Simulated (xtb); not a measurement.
# CH4GaSe (SMILES [CH3][Ga][SeH]): GFN2-xTB

Aim: the solvation energy at fixed shape (ALPB, aniline) of CH4GaSe at GFN2-xTB, from 2 runs. 

The calculation is run with xtb 6.7.1.

5 further runs of the same task are left out: 1 that didn't finish, 4 set aside as unsound or not needed.

**1. The molecule**

The species is CH4GaSe (7 atoms), meant as a doublet with charge 0. SMILES: `[CH3][Ga][SeH]`. The shape is that of a PBE0-D4/def2-TZVP optimisation. This is one conformer, not always the lowest.

Bond lengths: C1–Ga2 1.995 Å, Ga2–Se3 2.367 Å, C1–H4 1.093 Å, C1–H5 1.093 Å, C1–H6 1.089 Å, Se3–H7 1.468 Å. Angles: C1–Ga2–Se3 115.7°, Ga2–C1–H4 108.5°, Ga2–C1–H5 108.5°, Ga2–C1–H6 111.8°, Ga2–Se3–H7 93.4°, H4–C1–H5 108.9°, H4–C1–H6 109.6°, H5–C1–H6 109.6°.

**2. Energy and forces at GFN2-xTB**

.CHRG reads:

```
0
```

.UHF reads:

```
1
```

coord reads:

```
$coord
     -1.947362771427      1.321674451563     -0.717906954745  c
     -0.174421721303     -1.515182406725      1.021963888198  ga
      4.284576042364     -1.530489188334      0.662349006681  se
     -1.259502462063      3.102930296636      0.068408085711  h
     -1.477576856845      1.251943557565     -2.727630688285  h
     -3.988455958635      1.206968075798     -0.482636052229  h
      4.562932700521     -3.837844786502      2.175452714669  h
$end
```

Run with:

```bash
$ xtb --json --grad --gfn 2 -- coord | tee run.log
```

The log of the run, shortened:

```text
* xtb version 6.7.1
[...]
          :  # basis functions                  28          :
[...]
          :  # electrons                        17          :
[...]
          :  Hamiltonian                  GFN2-xTB          :
[...]
          :  net charge                          0          :
          :  unpaired electrons                  1          :
[...]
   *** convergence criteria satisfied after 11 iterations ***
[...]
         ::                     SUMMARY                     ::
         :::::::::::::::::::::::::::::::::::::::::::::::::::::
         :: total energy              -8.525976751541 Eh    ::
         :: gradient norm              0.040400655948 Eh/a0 ::
         :: HOMO-LUMO gap              3.833835942318 eV    ::
         ::.................................................::
         :: SCC energy                -8.590309986287 Eh    ::
         :: -> isotropic ES            0.010708413295 Eh    ::
         :: -> anisotropic ES          0.000022562038 Eh    ::
         :: -> anisotropic XC          0.002401110857 Eh    ::
         :: -> dispersion             -0.003262555020 Eh    ::
         :: repulsion energy           0.064333234746 Eh    ::
         :: add. restraining           0.000000000000 Eh    ::
         :: total charge               0.000000000000 e     ::
         :::::::::::::::::::::::::::::::::::::::::::::::::::::
[...]
         9        1.0000           -0.3256032              -8.8601 (HOMO)
        10                         -0.1847123              -5.0263 (LUMO)
[...]
     #   Z          covCN         q      C6AA      α(0)
     1   6 c        3.634    -0.184    24.562     7.133
     2  31 ga       1.723     0.177   215.670    33.028
     3  34 se       1.784    -0.342   247.407    27.409
     4   1 h        0.924     0.061     2.193     2.316
     5   1 h        0.924     0.061     2.193     2.316
     6   1 h        0.925     0.061     2.192     2.315
     7   1 h        0.922     0.167     1.282     1.771
[...]
     #   Z sym  total        # sym  WBO       # sym  WBO       # sym  WBO
 ---------------------------------------------------------------------------
     1   6 c    3.873 --     6 h    0.934     5 h    0.926     4 h    0.926
                             2 ga   0.907     3 se   0.176
     2  31 ga   2.245 --     3 se   1.074     1 c    0.907
     3  34 se   2.154 --     2 ga   1.074     7 h    0.898     1 c    0.176
     4   1 h    0.996 --     1 c    0.926
     5   1 h    0.996 --     1 c    0.926
     6   1 h    0.995 --     1 c    0.934
     7   1 h    0.971 --     3 se   0.898
 ---------------------------------------------------------------------------
[...]
molecular dipole:
                 x           y           z       tot (Debye)
 q only:       -0.782      -0.293       0.260
   full:       -1.407      -0.133       0.205       3.629
molecular quadrupole (traceless):
[...]
          | TOTAL ENERGY               -8.525976751541 Eh   |
          | GRADIENT NORM               0.040400655948 Eh/α |
          | HOMO-LUMO GAP               3.833835942318 eV   |
           -------------------------------------------------
[...]
```

Standard error:

```text
normal termination of xtb
```

Wall time 0.044 s (1 thread of Intel Xeon Platinum 8488C (Sapphire Rapids), shared host).

**3. Energy and one-electron properties at GFN2-xTB (ALPB aniline)**

detailed.inp reads:

```
$chrg 0
$spin 1
$end
```

geo.gen reads:

```
7 C
 C Ga Se H
   1  1     -1.03050000      0.69940000     -0.37990000
   2  2     -0.09230000     -0.80180000      0.54080000
   3  3      2.26730000     -0.80990000      0.35050000
   4  4     -0.66650000      1.64200000      0.03620000
   5  4     -0.78190000      0.66250000     -1.44340000
   6  4     -2.11060000      0.63870000     -0.25540000
   7  4      2.41460000     -2.03090000      1.15120000
```

Run with:

```bash
$ xtb geo.gen --molden --alpb aniline -I detailed.inp --ceh > xtb.out
```

The log of the run:

```text
* xtb version 6.7.1
   ID    Z sym.   atoms
    1    6 C      1
    2   31 Ga     2
    3   34 Se     3
    4    1 H      4-7

           -------------------------------------------------
          |                Calculation Setup                |
           -------------------------------------------------

          program call               : xtb geo.gen --molden --alpb aniline -I detailed.inp --ceh
          coordinate file            : geo.gen
          omp threads                :                     1

------------------------------------
 Calculation of CEH charges
 CEH charges written to ceh.charges
------------------------------------

           -------------------------------------------------
          |                 G F N 2 - x T B                 |
           -------------------------------------------------

      * Hamiltonian:
        H0-scaling (s, p, d)           1.850000    2.230000    2.230000
        zeta-weighting                 0.500000
      * Dispersion:
        s8                             2.700000
        a1                             0.520000
        a2                             5.000000
        s9                             5.000000
      * Repulsion:
        kExp                           1.500000    1.000000
        rExp                           1.000000
      * Coulomb:
        alpha                          2.000000
        third order                    shell-resolved
        anisotropic                    true
        a3                             3.000000
        a5                             4.000000
        cn-shift                       1.200000
        cn-exp                         4.000000
        max-rad                        5.000000

      * Solvation model:               ALPB
        Solvent                        aniline
        Parameter file                 internal GFN2-xTB/ALPB
        Dielectric constant                6.8882E+00
        Reference state                gsolv [1 M gas/solution]
        Free energy shift                  2.9724E-03 Eh       1.8652E+00 kcal/mol
        Temperature                        2.9815E+02 K
        Density                            1.0200E+00 kg/L
        Solvent mass                       9.3130E+01 g/mol
        Interaction kernel             P16
        Born radius scaling (c1)           1.4855E+00
        Born radii integrator          GBOBC
        Born offset                        0.0000E+00 a0       0.0000E+00 AA
        H-bond correction              true
        Ion screening                  false
        Surface tension                    1.0000E-05 Eh       1.5569E+01 dyn/cm
        Grid points                               230 per atom

          ...................................................
          :                      SETUP                      :
          :.................................................:
          :  # basis functions                  28          :
          :  # atomic orbitals                  26          :
          :  # shells                           12          :
          :  # electrons                        17          :
          :  max. iterations                   250          :
          :  Hamiltonian                  GFN2-xTB          :
          :  restarted?                      false          :
          :  GBSA solvation                   true          :
          :  PC potential                    false          :
          :  electronic temp.          300.0000000     K    :
          :  accuracy                    1.0000000          :
          :  -> integral cutoff          0.2500000E+02      :
          :  -> integral neglect         0.1000000E-07      :
          :  -> SCF convergence          0.1000000E-05 Eh   :
          :  -> wf. convergence          0.1000000E-03 e    :
          :  Broyden damping             0.4000000          :
          :  net charge                          0          :
          :  unpaired electrons                  1          :
          ...................................................

 iter      E             dE          RMSdq      gap      omega  full diag
   1     -8.5740927 -0.857409E+01  0.917E+00    3.30       0.0  T
   2     -8.5936786 -0.195859E-01  0.534E+00    3.94       1.0  T
   3     -8.5981948 -0.451625E-02  0.416E+00    3.69       1.0  T
   4     -8.5986738 -0.478969E-03  0.163E+00    3.87       1.0  T
   5     -8.6005877 -0.191395E-02  0.344E-01    3.72       1.0  T
   6     -8.6006449 -0.571515E-04  0.308E-01    3.78       1.0  T
   7     -8.6006572 -0.122637E-04  0.844E-02    3.76       1.0  T
   8     -8.6006604 -0.325337E-05  0.439E-02    3.77       1.0  T
   9     -8.6006607 -0.326606E-06  0.191E-02    3.77       2.0  T
  10     -8.6006608 -0.914858E-07  0.106E-03    3.77      35.6  T
  11     -8.6006608 -0.103286E-09  0.204E-04    3.77     184.9  T
  12     -8.6006608 -0.312426E-10  0.389E-05    3.77     970.6  T

   *** convergence criteria satisfied after 12 iterations ***

         #    Occupation            Energy/Eh            Energy/eV
      -------------------------------------------------------------
         1        2.0000           -0.7395643             -20.1246
       ...           ...                  ...                  ...
         3        2.0000           -0.5130539             -13.9609
         4        2.0000           -0.4786530             -13.0248
         5        2.0000           -0.4779018             -13.0044
         6        2.0000           -0.4687204             -12.7545
         7        2.0000           -0.3962840             -10.7834
         8        2.0000           -0.3865902             -10.5197
         9        1.0000           -0.3253102              -8.8521 (HOMO)
        10                         -0.1868148              -5.0835 (LUMO)
        11                         -0.1801373              -4.9018
        12                         -0.1041531              -2.8341
        13                         -0.0697283              -1.8974
        14                         -0.0297548              -0.8097
       ...                                ...                  ...
        26                          1.5204205              41.3727
      -------------------------------------------------------------
                  HL-Gap            0.1384954 Eh            3.7687 eV
             Fermi-level           -0.3060064 Eh           -8.3269 eV

 SCC (total)                   0 d,  0 h,  0 min,  0.004 sec
 SCC setup                      ...        0 min,  0.000 sec (  3.674%)
 Dispersion                     ...        0 min,  0.000 sec (  0.618%)
 classical contributions        ...        0 min,  0.000 sec (  0.172%)
 integral evaluation            ...        0 min,  0.001 sec ( 15.421%)
 iterations                     ...        0 min,  0.002 sec ( 51.560%)
 molecular gradient             ...        0 min,  0.001 sec ( 26.422%)
 printout                       ...        0 min,  0.000 sec (  1.931%)

         :::::::::::::::::::::::::::::::::::::::::::::::::::::
         ::                     SUMMARY                     ::
         :::::::::::::::::::::::::::::::::::::::::::::::::::::
         :: total energy              -8.536327462741 Eh    ::
         :: total w/o Gsasa/hb        -8.527480298250 Eh    ::
         :: gradient norm              0.043588169125 Eh/a0 ::
         :: HOMO-LUMO gap              3.768650906035 eV    ::
         ::.................................................::
         :: SCC energy                -8.600660697489 Eh    ::
         :: -> isotropic ES            0.013387709506 Eh    ::
         :: -> anisotropic ES         -0.000237781032 Eh    ::
         :: -> anisotropic XC          0.002440615554 Eh    ::
         :: -> dispersion             -0.003215267713 Eh    ::
         :: -> Gsolv                  -0.010906732103 Eh    ::
         ::    -> Gelec               -0.002059567611 Eh    ::
         ::    -> Gsasa               -0.011061663142 Eh    ::
         ::    -> Ghb                 -0.000757920264 Eh    ::
         ::    -> Gshift               0.002972418914 Eh    ::
         :: repulsion energy           0.064333234747 Eh    ::
         :: add. restraining           0.000000000000 Eh    ::
         :: total charge               0.000000000000 e     ::
         :::::::::::::::::::::::::::::::::::::::::::::::::::::

           -------------------------------------------------
          |                Property Printout                |
           -------------------------------------------------

    * Orbital Energies and Occupations

         #    Occupation            Energy/Eh            Energy/eV
      -------------------------------------------------------------
         1        2.0000           -0.7395643             -20.1246
         2        2.0000           -0.5880062             -16.0005
         3        2.0000           -0.5130539             -13.9609
         4        2.0000           -0.4786530             -13.0248
         5        2.0000           -0.4779018             -13.0044
         6        2.0000           -0.4687204             -12.7545
         7        2.0000           -0.3962840             -10.7834
         8        2.0000           -0.3865902             -10.5197
         9        1.0000           -0.3253102              -8.8521 (HOMO)
        10                         -0.1868148              -5.0835 (LUMO)
        11                         -0.1801373              -4.9018
        12                         -0.1041531              -2.8341
        13                         -0.0697283              -1.8974
        14                         -0.0297548              -0.8097
        15                         -0.0019651              -0.0535
        16                         -0.0005317              -0.0145
        17                          0.0668324               1.8186
        18                          0.0773030               2.1035
        19                          0.1665829               4.5330
        20                          0.2067752               5.6266
       ...                                ...                  ...
        26                          1.5204205              41.3727
      -------------------------------------------------------------
                  HL-Gap            0.1384954 Eh            3.7687 eV
             Fermi-level           -0.3060064 Eh           -8.3269 eV

     #   Z          covCN         q      C6AA      α(0)
     1   6 C        3.634    -0.189    24.673     7.149
     2  31 Ga       1.723     0.204   214.979    32.976
     3  34 Se       1.784    -0.421   250.256    27.567
     4   1 H        0.924     0.069     2.098     2.265
     5   1 H        0.924     0.069     2.098     2.265
     6   1 H        0.925     0.075     2.028     2.227
     7   1 H        0.922     0.193     1.133     1.664

 Mol. C6AA /au·bohr⁶  :       1635.601218
 Mol. C8AA /au·bohr⁸  :     109827.064027
 Mol. α(0) /au        :         76.113369

Wiberg/Mayer (AO) data.
largest (>0.10) Wiberg bond orders for each atom

 ---------------------------------------------------------------------------
     #   Z sym  total        # sym  WBO       # sym  WBO       # sym  WBO
 ---------------------------------------------------------------------------
     1   6 C    3.872 --     6 H    0.931     5 H    0.924     4 H    0.924
                             2 Ga   0.915     3 Se   0.174
     2  31 Ga   2.216 --     3 Se   1.037     1 C    0.915
     3  34 Se   2.109 --     2 Ga   1.037     7 H    0.892     1 C    0.174
     4   1 H    0.995 --     1 C    0.924
     5   1 H    0.995 --     1 C    0.924
     6   1 H    0.993 --     1 C    0.931
     7   1 H    0.962 --     3 Se   0.892
 ---------------------------------------------------------------------------

Topologies differ in total number of bonds
Writing topology from bond orders to xtbtopo.mol

MOs/occ written to file <molden.input>

molecular dipole:
                 x           y           z       tot (Debye)
 q only:       -1.078      -0.267       0.267
   full:       -1.580      -0.116       0.209       4.062
molecular quadrupole (traceless):
                xx          xy          yy          xz          yz          zz
 q only:       -5.092      -1.262       3.674       1.259      -2.383       1.418
  q+dip:       -8.902       0.258       5.645       0.688      -2.823       3.257
   full:      -10.196       1.015       5.982       0.402      -2.224       4.215

           -------------------------------------------------
          | TOTAL ENERGY               -8.536327462741 Eh   |
          | GRADIENT NORM               0.043588169125 Eh/α |
          | HOMO-LUMO GAP               3.768650906035 eV   |
           -------------------------------------------------

------------------------------------------------------------------------
------------------------------------------------------------------------
 total:
 * wall-time:     0 d,  0 h,  0 min,  0.015 sec
 *  cpu-time:     0 d,  0 h,  0 min,  0.015 sec
 * ratio c/w:     1.000 speedup
 SCF:
 * wall-time:     0 d,  0 h,  0 min,  0.004 sec
 *  cpu-time:     0 d,  0 h,  0 min,  0.004 sec
 * ratio c/w:     1.000 speedup
```

Standard error:

```text
normal termination of xtb
```

It took 0.043 s on 1 thread of Intel Xeon Platinum 8488C (Sapphire Rapids), shared host.

Atomic charges (e):

```
atom  Mulliken     Ceh
  C1    -0.189  -0.178
 Ga2    +0.204  +0.256
 Se3    -0.421  -0.250
  H4    +0.069  +0.037
  H5    +0.069  +0.037
  H6    +0.075  +0.035
  H7    +0.193  +0.063
```

**4. Outcome**

Level: GFN2-xTB.

| quantity | value |
| --- | --- |
| gas phase: total energy | -8.52598 Eh |
| gas phase: dipole moment | 3.63 D |
| gas phase: HOMO energy (partly filled) | -8.86 eV |
| gas phase: LUMO energy | -5.03 eV |
| gas phase: dispersion energy | -8.57 kJ/mol |
| gas phase: largest force on an atom | 1.442 eV/Å |
| gas phase: mean polarisability (D4 model) | 76.3 bohr³ |
| ALPB, aniline: total energy | -8.53633 Eh |
| ALPB, aniline: dipole moment | 4.06 D |
| ALPB, aniline: HOMO energy (partly filled) | -8.85 eV |
| ALPB, aniline: LUMO energy | -5.08 eV |
| ALPB, aniline: dispersion energy | -8.44 kJ/mol |
| ALPB, aniline: solvent term in the energy | -28.6 kJ/mol |
| ALPB, aniline: mean polarisability (D4 model) | 76.1 bohr³ |
| energy change from gas to solvent at fixed shape | -0.282 eV |

In words: The solvent model (ALPB, aniline) lowers the energy by 0.28 eV (−27.2 kJ/mol) at the same shape. The largest force (gas phase) is 1.44 eV/Å: the shape isn't a stationary point for this species at this level. Mulliken charges (ALPB, aniline) run from -0.42 on Se3 to +0.20 on Ga2.
